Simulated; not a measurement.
**AgCl (rocksalt type): Wannier functions and tight-binding models**

Aim: build maximally localised Wannier functions for AgCl (rocksalt type) from several sets of trial orbitals, and check spreads and centres, and how well the models interpolate the bands. The runs, in order: PBE, anion s p, 6×6×6; PBE, anion s p, 4×4×4; PBE, anion s p, 8×8×8; PBE, anion p, 6×6×6; PBE, metal d and anion p, 6×6×6; PBE, metal d, 6×6×6; r2SCAN, anion s p, 6×6×6; r2SCAN, anion p, 6×6×6; r2SCAN, metal d and anion p, disentangled, 6×6×6; HSE06, anion s p, 6×6×6 (level, trial orbitals, Wannier mesh).

Program: an electronic-structure code. Level of theory: plane waves, PAW. These are calculated values, not measurements.

3 further runs of the same task are left out: 3 that didn't finish. Runs told in other sessions of the task aren't counted.

**1. The system as given**

Symmetry: Fm-3m, No. 225, cubic system. Conventional cell: a = 5.546 Å, b = 5.546 Å, c = 5.546 Å, α = 90.00°, β = 90.00°, γ = 90.00°. Around Ag (site symmetry m-3m) lie 6 Cl at 2.77 Å. Cl (site symmetry m-3m) has 6 Ag at 2.77 Å in its first shell of neighbours.

Coordinates:

```
CELL_PARAMETERS angstrom
0.00000 2.77318 2.77318
2.77318 0.00000 2.77318
2.77318 2.77318 0.00000
ATOMIC_POSITIONS crystal
Ag 0.00000 0.00000 0.00000
Cl 0.50000 0.50000 0.50000
```

Cell and atoms come from an earlier r2SCAN relaxation.

**2. PBE, anion s p, 6×6×6**

input.yaml

```yaml
crystal:
  lattice:
    - [0.0, 2.7731838126, 2.7731838126]
    - [2.7731838126, 0.0, 2.7731838126]
    - [2.7731838126, 2.7731838126, 0.0]
  atoms:
    - { symbol: Ag, position: [0.0, 0.0, 0.0] }
    - { symbol: Cl, position: [0.5, 0.5, 0.5] }
kpoints:
  mp_grid: { grid: [6, 6, 6] }
  band_path:
    path:
      - [[0.0, 0.0, 0.0], [0.5, 7.92366946314e-35, 0.5], [0.625, 0.25, 0.625]]
      - [[0.375, 0.375, 0.75], [0.0, 0.0, 0.0], [0.5, 0.5, 0.5], [0.5, 0.25, 0.75], [0.5, 7.92366946314e-35, 0.5]]
    npoints: 10
hamiltonian:
  xc: pbe
scf:
  occupations: { method: fixed }
  n_extra_bands: 6
output:
  forces: false
  stress: false
  eigenvalues: true
  wannier:
    kmesh: [6, 6, 6]
    projections: [{ species: Cl, l: s, shell: 3 }, { species: Cl, l: p, shell: 3 }]
    minimise: true
    write_hr: true
    conv_tol: 1.0e-08
    max_iter: 3000
```

Started as:

```bash
$ dft run input.yaml --threads 4 --pin off --max-ram 3686MiB --backend cpu --events-out ev --progress --plain --runs-dir out
```

The program printed:

```text
Warning: RAYON_NUM_THREADS=4 ignored (pool sized by the plan → 4); use --threads N
scf.n_extra_bands = 6 over 13 filled bands (N_el = 26.0): the run solves 19 bands
Engine: dft, aarch64-unknown-linux-gnu
Pseudopotentials: kind: paw
Pseudopotential: Ag, paw, valence charge 19, recommended cutoff 420 eV (normal), Ag.paw
Pseudopotential: Cl, paw, valence charge 7, recommended cutoff 420 eV (normal), Cl.paw
Functional definition: PBE
  parameter kappa = 0.804
  parameter beta = 0.06672455060314922
  exchange = pbe_x(kappa = kappa, mu = beta*pi^2/3)
  correlation = pbe_c(beta = beta)
Crystal: 2 atoms, lattice volume = 42.655 Å³
Basis set: ecut = 420 eV, 869 PW (Γ)
Bands: 19, of which v1, the nominal top of the filled ones, is band 13 counted from 1 (12 counted from 0)
Symmetry: 48 space group operations
Space group: Fm-3m (ITA 225), of the structure as read, at distance tolerance 3.5e-5 Å
k-points: 16 of 216
Non-local potential: Ag, projectors of the file, l = 0: 3, l = 1: 2, l = 2: 2, l = 3: 1
Non-local potential: Cl, projectors of the file, l = 0: 2, l = 1: 2, l = 2: 2
PAW form: soft (Blöchl's): semilocal exchange-correlation on the pseudo side does not see the compensation charge
PAW one-centre angular grid: Ag, 590 points (default); XC on 64 Gauss nodes
PAW one-centre angular grid: Cl, 110 points (default); XC on 64 Gauss nodes
Initial density: superposition of atomic densities (neutral atoms: chi_scale 0, normalization atom), corrected by the library's trained network
Initial wavefunctions: pseudopotential atomic-orbital guess
Functional: x = pbe(κ = 0.804, μ = 0.2195149727645171), c = pbe(β = 0.06672455060314922)
SCF iter   1: F=—  HF=-8670.890078 eV  |F-HF|=—  |Δ(HF+E_count)|=         —  Δρ=5.59e-4  dr2=7.88e-5  ethr=1.77e-3  ⟨swp⟩=4.6  Hψ=1237  notcnv=0  defer=56
preconditioner: auto → none  [insulator: Δε(μ)=0.906 eV  Ē_g=12.840 eV  n_scr=14 (ndim 8)  ℏωp=24.1 eV  f_vac=0.036  ε∞_Penn≈4.5]
SCF iter   2: F=—  HF=-8670.890702 eV  |F-HF|=—  |Δ(HF+E_count)|=   6.23e-4  Δρ=2.22e-4  dr2=1.30e-5  ethr=3.03e-7  ⟨swp⟩=2.9  Hψ=748  notcnv=0  defer=62
SCF iter   3: F=—  HF=-8670.890713 eV  |F-HF|=—  |Δ(HF+E_count)|=   1.11e-5  Δρ=1.17e-4  dr2=2.20e-6  ethr=4.99e-8  ⟨swp⟩=2.0  Hψ=415  notcnv=0  defer=62
SCF iter   4: F=—  HF=-8670.890719 eV  |F-HF|=—  |Δ(HF+E_count)|=   5.74e-6  Δρ=4.54e-5  dr2=3.34e-7  ethr=8.45e-9  ⟨swp⟩=2.1  Hψ=403  notcnv=0  defer=62
iter 5 did not close the SCF: its close was put off for the readings that it lacked (scf_convergence_deferred on its scf_iter line)
SCF iter   5: F=-8670.890720 eV  HF=-8670.890720 eV  |F-HF|=6.15e-8  |Δ(HF+E_count)|=   1.20e-6  Δρ=9.22e-6  dr2=1.35e-8  ethr=1.29e-9  ⟨swp⟩=2.0  Hψ=422  notcnv=0  defer=63
SCF iter   6: F=-8670.890720 eV  HF=-8670.890720 eV  |F-HF|=1.06e-8  |Δ(HF+E_count)|=   7.14e-8  Δρ=6.53e-6  dr2=1.59e-8  ethr=5.19e-11  ⟨swp⟩=5.9  Hψ=1472  notcnv=0
SCF 1 converged in 6 iterations: F = -8670.890720 eV  dr2 = 1.59e-8
NSCF: frozen V_eff on 62 k-points
NSCF: frozen V_eff on 19 k-points
the Wannier pass solved 19 of the 216 points of its mesh, and has the states at the others by symmetry: states obtained by the crystal's operations at points that were solved too leave a residual of 4.86e-13 eV (read by the count's bands and the next), within 4.17e-6 eV
SCF converged after 6 iterations
Free energy (F): -8670.890720 eV
Harris-Foulkes:  -8670.890720 eV  (|F-HF|=1.06e-8)
Internal energy: -8670.890720 eV  (E = F + TS)
E sigma→0 (E₀):  -8670.890720 eV
Fermi energy:    8.103092 eV
--- Per-component energies (eV) ---
  E_band       = -358.448401
  E_kinetic    = 689.400883
  E_local      = -3210.655267  (includes V_loc(G=0)·N_el)
  E_nonlocal   = 112.623912
  E_hartree    = 1409.137092
  E_xc         = -290.089774
  E_vxc        = -354.320915  (∫ρ·V_xc dr)
  E_paw        = -4564.836776  (= ΣΔE_a)
  E_vpaw       = -413.780301  (= ΣTr[D̂ρ^β])
  E_aug_tail   = 0.000408  (compensation charges beyond the density's cutoff)
  E_ewald      = -2816.471198
  E_smearing   = -0.000000  (= −TS)
  E_closure    = -0.000000  (closes the sum)
  Σ components = -8670.890720   (vs F -8670.890720, Δ=0.00e0)
--- Band table (eV; the first three rows and the last of 16) ---
  k-point 0: bands = ["-81.5954", "-45.1319", "-45.1319", "-45.1319", "-7.0428", "5.6614", "5.6614", "5.6614", "5.7022", "5.7022", "5.7852", "5.7852", "5.7852", "9.0143", "18.7998", "18.7998", "18.7998", "20.4894", "21.4384"]
  k-point 1: bands = ["-81.5954", "-45.1326", "-45.1320", "-45.1320", "-6.9390", "4.6089", "4.8014", "4.8014", "5.7521", "5.7521", "5.9956", "6.8065", "6.8065", "10.1511", "16.9365", "18.1314", "18.1314", "19.9051", "19.9051"]
  k-point 2: bands = ["-81.5954", "-45.1340", "-45.1322", "-45.1322", "-6.7182", "3.3640", "4.1697", "4.1697", "5.9332", "5.9332", "6.2122", "7.7185", "7.7185", "11.7956", "15.1125", "16.4284", "16.4284", "20.6766", "20.6766"]
  k-point 15: bands = ["-81.5953", "-45.1342", "-45.1334", "-45.1330", "-6.5600", "3.9266", "4.0987", "4.4002", "5.9304", "6.1393", "6.1470", "6.1710", "6.7966", "11.6695", "15.8756", "16.2622", "17.0107", "20.6867", "22.1613"]
Wannier search: line search 1 of at most 3000: gauge-dependent spread (as the search counts it) 1.5691912 Å², largest recent change 1.3e-2 Å² and fall left 5.2e-5 Å² against conv_tol 1.0e-8 Å², 0 stops escaped
```

Run time: 0.93 s. Hardware: 4 threads of Arm Neoverse V2, shared host; peak memory 0.3 GiB.

wannier.win names the bands that the functions span: 5, combinations of 6-13 (counted from 1; 13 are filled). Combinations are drawn from entangled bands, so such a model needn't follow any one band.

The head of wannier.spreads.toml:

```toml
omega_i_ang2 = 7.404292009573197
omega_d_ang2 = 0.0008999345518692794
omega_od_ang2 = 0.8611644748764075
omega_total_ang2 = 8.266356419001474
least_projectability = 0.7947918845469044
b_vectors_match_mmn = true
n_iter = 30
converged = true
rejected_fitted_steps = 0
```

The functions (centres in Å, on-site energies from the top of the filled bands):

| n | x | y | z | spread (Å²) | on-site (eV) | nearest atoms | distance (Å) |
| --- | --- | --- | --- | --- | --- | --- | --- |
| 1 | 2.516 | 3.030 | 3.030 | 2.067 | -6.096 | Cl2 | 0.45 |
| 2 | 3.030 | 2.516 | 3.030 | 2.067 | -6.096 | Cl2 | 0.45 |
| 3 | 2.516 | 2.516 | 2.516 | 2.067 | -6.096 | Cl2 | 0.45 |
| 4 | 3.030 | 3.030 | 2.516 | 2.067 | -6.096 | Cl2 | 0.45 |

The largest hoppings ⟨m, 0|H|n, R⟩, one of each Hermitian pair (signs follow the phases of the functions):

| m | n | R | distance (Å) | t (eV) |
| --- | --- | --- | --- | --- |
| 1 | 3 | 0 0 0 | 0.73 | -2.884 |
| 2 | 3 | 0 0 0 | 0.73 | -2.884 |
| 1 | 2 | 0 0 0 | 0.73 | -2.884 |
| 3 | 4 | 0 0 0 | 0.73 | -2.884 |
| 1 | 4 | 0 0 0 | 0.73 | -2.884 |
| 2 | 4 | 0 0 0 | 0.73 | -2.884 |
| 1 | 4 | 1 0 -1 | 3.19 | -0.326 |
| 2 | 3 | 0 1 0 | 3.19 | -0.326 |

Interpolated bands at the corners of the path, eV from the top of the filled bands:

| point | e1 | e2 | e3 | e4 |
| --- | --- | --- | --- | --- |
| Γ | -15.15 | -2.32 | -2.32 | -2.32 |
| X | -14.69 | -4.32 | -3.05 | -3.05 |
| U | -14.66 | -4.18 | -4.16 | -2.73 |
| K | -14.66 | -4.18 | -4.16 | -2.73 |
| Γ | -15.15 | -2.32 | -2.32 | -2.32 |
| L | -14.70 | -5.15 | -0.90 | -0.90 |
| W | -14.65 | -3.99 | -3.93 | -3.77 |
| X | -14.69 | -4.32 | -3.05 | -3.05 |

Along the path each interpolated band stays within 0.01, 0.43, 0.95, 0.86 eV of the nearest computed level, from the lowest band up.

**3. PBE, anion s p, 4×4×4**

input.yaml, as its differences from that of step 2:

```diff
@@ -25,3 +25,3 @@
   wannier:
-    kmesh: [6, 6, 6]
+    kmesh: [4, 4, 4]
     projections: [{ species: Cl, l: s, shell: 3 }, { species: Cl, l: p, shell: 3 }]
@@ -31 +31,5 @@
     max_iter: 3000
+  write_density: true
+  write_potential: true
+  elf: true
+  volumetric_format: npy
```

Started as:

```bash
$ dft run input.yaml --threads 4 --pin off --max-ram 3686MiB --backend cpu --events-out ev --progress --plain --runs-dir out
```

The program printed, cut to the lines that bear on the results:

```text
Warning: RAYON_NUM_THREADS=4 ignored (pool sized by the plan → 4); use --threads N
scf.n_extra_bands = 6 over 13 filled bands (N_el = 26.0): the run solves 19 bands
[...]
Pseudopotentials: kind: paw
Pseudopotential: Ag, paw, valence charge 19, recommended cutoff 420 eV (normal), Ag.paw
Pseudopotential: Cl, paw, valence charge 7, recommended cutoff 420 eV (normal), Cl.paw
Functional definition: PBE
[...]
Crystal: 2 atoms, lattice volume = 42.655 Å³
[...]
E sigma→0 (E₀):  -8670.890720 eV
Fermi energy:    8.103092 eV
[...]
--- Band table (eV; the first three rows and the last of 16) ---
  k-point 0: bands = ["-81.5954", "-45.1319", "-45.1319", "-45.1319", "-7.0428", "5.6614", "5.6614", "5.6614", "5.7022", "5.7022", "5.7852", "5.7852", "5.7852", "9.0143", "18.7998", "18.7998", "18.7998", "20.4894", "21.4384"]
[...]
Wannier search: line search 1 of at most 3000: gauge-dependent spread (as the search counts it) 1.5268142 Å², largest recent change 4.7e-3 Å² and fall left 9.6e-6 Å² against conv_tol 1.0e-8 Å², 0 stops escaped
```

Wall time 0.7 s (4 threads of Arm Neoverse V2, shared host); peak memory 0.28 GiB.

wannier.win names the bands that the functions span: 5, combinations of 6-13 (counted from 1; 13 are filled). Combinations are drawn from entangled bands, so such a model needn't follow any one band.

The head of wannier.spreads.toml:

```toml
omega_i_ang2 = 5.582238333336747
omega_d_ang2 = 0.001162822706300155
omega_od_ang2 = 0.8313101541426446
omega_total_ang2 = 6.414711310185692
least_projectability = 0.8313866853536724
b_vectors_match_mmn = true
n_iter = 27
converged = true
rejected_fitted_steps = 1
```

The functions (centres in Å, on-site energies from the top of the filled bands):

| n | x | y | z | spread (Å²) | on-site (eV) | nearest atoms | distance (Å) |
| --- | --- | --- | --- | --- | --- | --- | --- |
| 1 | 2.510 | 3.037 | 3.037 | 1.604 | -6.086 | Cl2 | 0.46 |
| 2 | 3.037 | 3.037 | 2.510 | 1.604 | -6.086 | Cl2 | 0.46 |
| 3 | 2.510 | 2.510 | 2.510 | 1.604 | -6.086 | Cl2 | 0.46 |
| 4 | 3.037 | 2.510 | 3.037 | 1.604 | -6.086 | Cl2 | 0.46 |

Along the path each interpolated band stays within 0.01, 0.61, 0.92, 0.92 eV of the nearest computed level, from the lowest band up.

**4. PBE, anion s p, 8×8×8**

input.yaml, as its differences from that of step 3:

```diff
@@ -25,3 +25,3 @@
   wannier:
-    kmesh: [4, 4, 4]
+    kmesh: [8, 8, 8]
     projections: [{ species: Cl, l: s, shell: 3 }, { species: Cl, l: p, shell: 3 }]
@@ -31,5 +31 @@
     max_iter: 3000
-  write_density: true
-  write_potential: true
-  elf: true
-  volumetric_format: npy
```

Started as:

```bash
$ dft run input.yaml --threads 4 --pin off --max-ram 3686MiB --backend cpu --events-out ev --progress --plain --runs-dir out
```

The program printed, cut to the lines that bear on the results:

```text
Warning: RAYON_NUM_THREADS=4 ignored (pool sized by the plan → 4); use --threads N
scf.n_extra_bands = 6 over 13 filled bands (N_el = 26.0): the run solves 19 bands
[...]
Pseudopotentials: kind: paw
Pseudopotential: Ag, paw, valence charge 19, recommended cutoff 420 eV (normal), Ag.paw
Pseudopotential: Cl, paw, valence charge 7, recommended cutoff 420 eV (normal), Cl.paw
Functional definition: PBE
[...]
Crystal: 2 atoms, lattice volume = 42.655 Å³
[...]
E sigma→0 (E₀):  -8670.890720 eV
Fermi energy:    8.103092 eV
[...]
--- Band table (eV; the first three rows and the last of 16) ---
  k-point 0: bands = ["-81.5954", "-45.1319", "-45.1319", "-45.1319", "-7.0428", "5.6614", "5.6614", "5.6614", "5.7022", "5.7022", "5.7852", "5.7852", "5.7852", "9.0143", "18.7998", "18.7998", "18.7998", "20.4894", "21.4384"]
[...]
Wannier search: line search 1 of at most 3000: gauge-dependent spread (as the search counts it) 1.5862576 Å², largest recent change 1.9e-2 Å² and fall left 4.7e-5 Å² against conv_tol 1.0e-8 Å², 0 stops escaped
```

It took 1.4 s on 4 threads of Arm Neoverse V2, shared host; peak memory 0.37 GiB.

wannier.win names the bands that the functions span: 5, combinations of 6-13 (counted from 1; 13 are filled). Combinations are drawn from entangled bands, so such a model needn't follow any one band.

The head of wannier.spreads.toml:

```toml
omega_i_ang2 = 8.48392177759709
omega_d_ang2 = 0.0008704625760367344
omega_od_ang2 = 0.8738930173977327
omega_total_ang2 = 9.358685257570858
least_projectability = 0.7793637769049261
b_vectors_match_mmn = true
n_iter = 68
converged = true
rejected_fitted_steps = 1
```

The functions (centres in Å, on-site energies from the top of the filled bands):

| n | x | y | z | spread (Å²) | on-site (eV) | nearest atoms | distance (Å) |
| --- | --- | --- | --- | --- | --- | --- | --- |
| 1 | 2.519 | 3.027 | 2.519 | 2.340 | -6.101 | Cl2 | 0.44 |
| 2 | 3.027 | 3.027 | 3.027 | 2.340 | -6.101 | Cl2 | 0.44 |
| 3 | 3.027 | 2.519 | 2.519 | 2.340 | -6.101 | Cl2 | 0.44 |
| 4 | 2.519 | 2.519 | 3.027 | 2.340 | -6.101 | Cl2 | 0.44 |

Along the path each interpolated band stays within 0.00, 0.46, 0.91, 0.86 eV of the nearest computed level, from the lowest band up.

[end of part 1 of 3]
